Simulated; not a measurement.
# ScSbTe4: one candidate of a structure search, part 3 of 3

Where does this trial cell of ScSbTe4 go when cell and atoms are let free?

DFT PBE, scalar-relativistic, plane waves, PAW. The steps go on from the part before.

### Step 6. Variant: preconditioner none, eigensolver.kind davidson

input.yaml reads:

```yaml
crystal:
  lattice:
    - [0.0, 4.4502209785, 4.4502209785]
    - [4.4502209785, 0.0, 4.4502209785]
    - [4.4502209785, 4.4502209785, 0.0]
  atoms:
    - { symbol: Sc, position: [0.0, 0.0, 0.0] }
    - { symbol: Sb, position: [0.25, 0.25, 0.25] }
    - { symbol: Te, position: [0.6252196711, 0.6252196711, 0.1243409867] }
    - { symbol: Te, position: [0.6252196711, 0.1243409867, 0.6252196711] }
    - { symbol: Te, position: [0.1243409867, 0.6252196711, 0.6252196711] }
    - { symbol: Te, position: [0.6252196711, 0.6252196711, 0.6252196711] }
basis:
  ecutwfc: 420
kpoints:
  mp_grid: { grid: [8, 8, 8] }
hamiltonian:
  xc: pbe
scf:
  occupations: { method: gaussian, width: 0.1 }
  mixing: { preconditioner: none }
  eigensolver: { kind: davidson }
output:
  forces: true
  eigenvalues: true
  stress: true
```

Run with:

```console
> dft run input.yaml --threads 1 --pin off --max-ram 2560MiB --backend cpu --events-out ev --progress --plain --runs-dir out
```

The log of the run, cut to the lines that bear on the results:

```text
Warning: RAYON_NUM_THREADS=1 ignored (pool sized by the plan → 1); use --threads N
[...]
Pseudopotentials: kind: paw
Pseudopotential: Sc, paw, valence charge 11, recommended cutoff 420 eV (normal), Sc.paw
Pseudopotential: Sb, paw, valence charge 15, recommended cutoff 420 eV (normal), Sb.paw
Pseudopotential: Te, paw, valence charge 16, recommended cutoff 420 eV (normal), Te.paw
Functional definition: PBE
[...]
Crystal: 6 atoms, lattice volume = 176.269 Å³
[...]
  atom   3  Te     0.00177629     0.00177629    -0.00177629
  atom   4  Te     0.00177629    -0.00177629     0.00177629
  atom   5  Te    -0.00177629     0.00177629     0.00177629
  atom   6  Te    -0.00177629    -0.00177629    -0.00177629
[...]
--- Stress (GPa, compression-positive) ---
       -0.004860       0.000000       0.000000
       -0.000000      -0.004860      -0.000000
        0.000000      -0.000000      -0.004860
  P = ⅓ Tr σ = -0.0049 GPa (-0.049 kbar)
--- Band table (eV; the first three rows and the last of 29) ---
[...]
```

It took 65 s on 1 thread of Intel Xeon at 2.50GHz (Skylake/Cascade Lake), shared host; peak memory 0.53 GiB.

| run | ending | energy change | pressure (GPa) | gap (eV) | force (eV/Å) | cycles | time |
| --- | --- | --- | --- | --- | --- | --- | --- |
| step 5 | converged | 0 | 0.0 | 0.00 | 0.00 | - | 3.4 min |
| variant | converged | 0.0 meV/atom | 0.0 | 0.00 | 0.00 | 8 | 65 s |

Same state: the changed mixing and solver leaves the energy within 0.5 meV/atom.

### Step 7. Outcome

What follows sums up all 3 parts. Changes of volume or cell count from the first structure of part 1.

| quantity | value |
| --- | --- |
| symmetry at the end (tolerance 0.05 Å) | space group F-43m (No. 216) |
| conventional cell | a = 8.900 Å, b = 8.900 Å, c = 8.900 Å, α = 90.00°, β = 90.00°, γ = 90.00° |
| volume | 29.38 Å³/atom |
| energy over the elements | +0.35 eV/atom |
| gap on the mesh | none (metal) |

**Reading.** The space group F-43m (No. 216) is kept, and the volume per atom shrinks by 11.6 % from the first guess. The formation energy is positive, so the separate elements lie lower. No finished test with a distortion of lower symmetry is shown, so the end may be a saddle point. Spin-orbit coupling is left out for Sb, Te. Other magnetic orders were not searched.
